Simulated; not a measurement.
# AlH5N2O: molecular dynamics, part 2 of 2

The plan is to follow the molecule's vibrations and see whether its bonds hold. The start is relaxed first. Runs: 150 steps of 0.25 fs at constant energy, with velocities drawn for 1000 K; 150 steps of 1 fs under a Langevin thermostat at 1500 K.

RKS B3LYP/def2-SVP. Earlier steps stand in the parts before.

### 9 Frames and traces

The trajectory, every 11 steps (energies from step 0):

| time (fs) | T (K) | potential energy change (meV/atom) |
| --- | --- | --- |
| 0.0 | 1333 | 0.0 |
| 11.0 | 1185 | 46.5 |
| 22.0 | 1092 | 6.5 |
| 33.0 | 1095 | 62.1 |
| 44.0 | 1044 | 78.6 |
| 55.0 | 1393 | 20.0 |
| 66.0 | 1469 | 23.6 |
| 77.0 | 1005 | 113.3 |
| 88.0 | 1000 | 60.7 |
| 99.0 | 1174 | 107.9 |
| 110.0 | 2020 | 79.3 |
| 121.0 | 1523 | 182.2 |
| 132.0 | 1557 | 134.0 |
| 143.0 | 1017 | 143.5 |
| 150.0 | 2032 | 53.4 |

time (fs), T (K) and a bar:
```
      0.0       1333 ############
      7.0       1327 ############
     13.0       1051 #####
     20.0        977 ###
     26.0       1146 ########
     33.0       1095 ######
     39.0        995 ####
     46.0       1112 #######
     52.0       1073 ######
     59.0       1675 #####################
     65.0       1401 ##############
     72.0       1154 ########
     78.0        836 
     85.0        955 ###
     91.0       1081 ######
     98.0       1047 #####
    104.0       1174 ########
    111.0       2055 ##############################
    117.0       1822 ########################
    124.0       1305 ############
    130.0       2052 ##############################
    137.0       1420 ##############
    143.0       1017 ####
    150.0       2032 #############################
```

Maxima of the velocity power spectrum (cm⁻¹, relative height; resolution about 440 cm⁻¹): 220 (100), 670 (89).

### 10 Frames from the trajectory

Extended XYZ, with forces in eV/Å:

```xyz
9
time_fs=19.0 T=942 dE=0.0088
Al    0.021   -0.008   -0.087   -0.845   -0.144    1.522
O    -0.138   -0.103    1.682    1.185    0.438   -1.109
H    -1.072   -0.258    1.814   -0.449   -0.227    0.304
N     1.589   -0.043   -0.935    1.585    0.944    0.284
H     2.114    0.765   -1.394   -1.158   -1.460    0.687
H     2.257   -0.450   -0.239   -0.327    0.351   -0.809
N    -1.682   -0.201   -0.582   -0.246    0.367   -0.319
H    -2.460    0.306   -0.158    0.267   -0.029    0.139
H    -2.078   -0.725   -1.340   -0.014   -0.239   -0.699
9
time_fs=38.0 T=956 dE=0.4349
Al    0.085    0.092    0.140   -0.209   -1.764   -2.847
O     0.049   -0.207    1.795    0.335    0.611    0.971
H    -0.481    0.149    2.521    0.245   -0.218   -0.374
N     1.630   -0.129   -0.940    0.091   -0.393    1.833
H     1.869   -0.018   -1.905   -1.045    0.593   -1.075
H     2.559   -0.524   -0.675   -1.064    0.323    0.954
N    -1.644   -0.276   -0.558    1.383    1.541    2.442
H    -2.388    0.341   -0.218    0.163   -0.040    0.939
H    -2.006   -0.355   -1.456    0.103   -0.653   -2.843
9
time_fs=56.0 T=1182 dE=0.3138
Al    0.180    0.000    0.179   -3.975   -1.097    1.368
O     0.184   -0.182    1.896   -0.387    3.042    2.272
H    -0.089    0.580    2.576    0.956   -2.699   -2.428
N     1.448   -0.084   -0.953    3.837   -0.519   -2.243
H     1.232   -0.466   -1.885   -0.249    0.287    0.375
H     2.523   -0.106   -0.963   -2.247    0.265    0.607
N    -1.608   -0.364   -0.496    2.952    0.781   -0.459
H    -2.414   -0.015   -0.011   -0.490    0.191    0.554
H    -1.628    0.073   -1.425   -0.396   -0.250   -0.047
9
time_fs=75.0 T=1100 dE=0.8727
Al    0.090   -0.177    0.249    4.979    0.643   -0.162
O     0.368   -0.226    1.952    0.165    1.153    0.868
H     0.410    0.355    2.769   -0.078   -1.247   -1.941
N     1.418   -0.086   -1.227   -0.625    2.312    1.544
H     0.973   -0.097   -2.155   -0.346   -0.579    0.326
H     1.778    0.916   -1.270    0.148   -1.391    0.404
N    -1.377   -0.486   -0.483   -1.827   -1.683    0.158
H    -1.923   -1.108    0.122   -1.103    0.811   -0.815
H    -1.728    0.290   -1.006   -1.312   -0.021   -0.380
9
time_fs=94.0 T=790 dE=0.7376
Al    0.237   -0.105    0.263   -3.712   -1.101    0.542
O     0.563   -0.283    1.927    0.144    0.384   -0.258
H     0.637    0.174    2.769   -0.029   -0.142   -0.337
N     1.293   -0.044   -1.095    1.706    3.285   -4.413
H     0.734   -0.205   -2.004    0.762   -0.110    1.886
H     1.801    0.898   -1.417   -0.811   -2.702    1.358
N    -1.513   -0.668   -0.518    3.892   -0.694    0.871
H    -1.648   -1.616   -0.157   -0.217   -0.146   -0.043
H    -2.382   -0.233   -0.415   -1.737    1.225    0.393
9
time_fs=112.0 T=1656 dE=0.9859
Al    0.112   -0.010    0.355    2.456   -2.386   -1.246
O     0.804   -0.307    1.912   -0.344    0.825   -0.304
H     0.273   -0.041    2.662   -0.083   -0.062    0.578
N     1.346   -0.064   -1.011    0.479   -2.618   -3.147
H     0.855   -0.528   -1.900    0.642    1.592    2.402
H     2.330   -0.500   -1.248   -2.066    1.721    1.595
N    -1.365   -0.765   -0.314   -0.171   -1.199    0.113
H    -1.798   -1.688   -0.129    1.364    0.010    0.075
H    -2.192   -0.275   -0.184   -2.278    2.116   -0.066
9
time_fs=131.0 T=1795 dE=0.9696
Al    0.186   -0.011    0.370   -1.473   -2.383    1.644
O     0.943   -0.325    1.976   -0.750    0.351   -1.243
H     0.641   -0.783    2.787   -0.076    0.576   -0.928
N     1.343    0.026   -0.948    3.009   -2.950   -1.814
H     1.274   -0.390   -1.973   -0.293    1.464    2.825
H     2.133   -0.630   -0.511   -1.536    2.005   -1.161
N    -1.507   -0.751    0.046    3.061    0.212    2.196
H    -1.371   -1.746   -0.065    0.595   -0.744    0.452
H    -2.256   -0.662   -0.541   -2.537    1.469   -1.971
9
time_fs=150.0 T=2032 dE=0.4805
Al    0.183   -0.151    0.432   -0.702   -1.004   -0.875
O     0.915   -0.178    1.943    0.254    0.281    0.716
H     0.536   -0.844    2.502   -0.220   -0.435    0.978
N     1.495    0.106   -0.775   -0.224    0.930   -2.063
H     1.095    0.406   -1.709    0.960   -0.488    1.012
H     2.547    0.284   -0.804   -2.130   -0.278    0.495
N    -1.662   -0.822    0.240    2.361    0.363    1.382
H    -1.707   -1.788    0.610    0.160    0.478    0.916
H    -1.727   -1.130   -0.691   -0.458    0.155   -2.560
```

On run 2: Against a set 1500 K the second half averages 1394 K with a spread of 377 K. No bond forms or breaks.

### 11 Results

This closing draws on all 2 parts.

| quantity | value |
| --- | --- |
| relaxation of the start | 15 moves, 1.307 eV lower |
| run 1: length | 150 steps of 0.25 fs |
| run 1: temperature, first and last step | 1000 and 257 K |
| run 1: temperature, second half | mean 339 K, from 160 to 559 K |
| run 1: potential energy, second half | +67 meV/atom from this run's first step |
| run 1: largest change of the total energy | 0.13 meV/atom |
| run 1: bonds formed or broken | 0 |
| run 2: length | 150 steps of 1 fs |
| run 2: temperature, first and last step | 1333 and 2032 K |
| run 2: temperature, second half | mean 1394 K, from 778 to 2185 K |
| run 2: potential energy, second half | +111 meV/atom from this run's first step |
| run 2: bonds formed or broken | 0 |

Mean temperatures of the second halves: 339 K, 1394 K. No bond formed or broke in any run. Averages from a run of 150 fs with 9 atoms are rough. The nuclei move classically, without zero-point motion, which matters most for hydrogen.

Wall time of the runs with 9 atoms in the input: B3LYP/def2-SVP relaxation, 26 s; B3LYP/def2-SVP dynamics (2 runs), 3.6 to 3.7 min each. They ran on one thread of Intel Xeon 6975P-C (Granite Rapids). Launch command: `dft run input.yaml --threads 1 --pin off --max-ram 2048MiB --backend cpu --events-out ev --progress --plain --runs-dir out`. The times give a sense of scale, and aren't a controlled comparison. The hosts were shared, and the program was a development build.
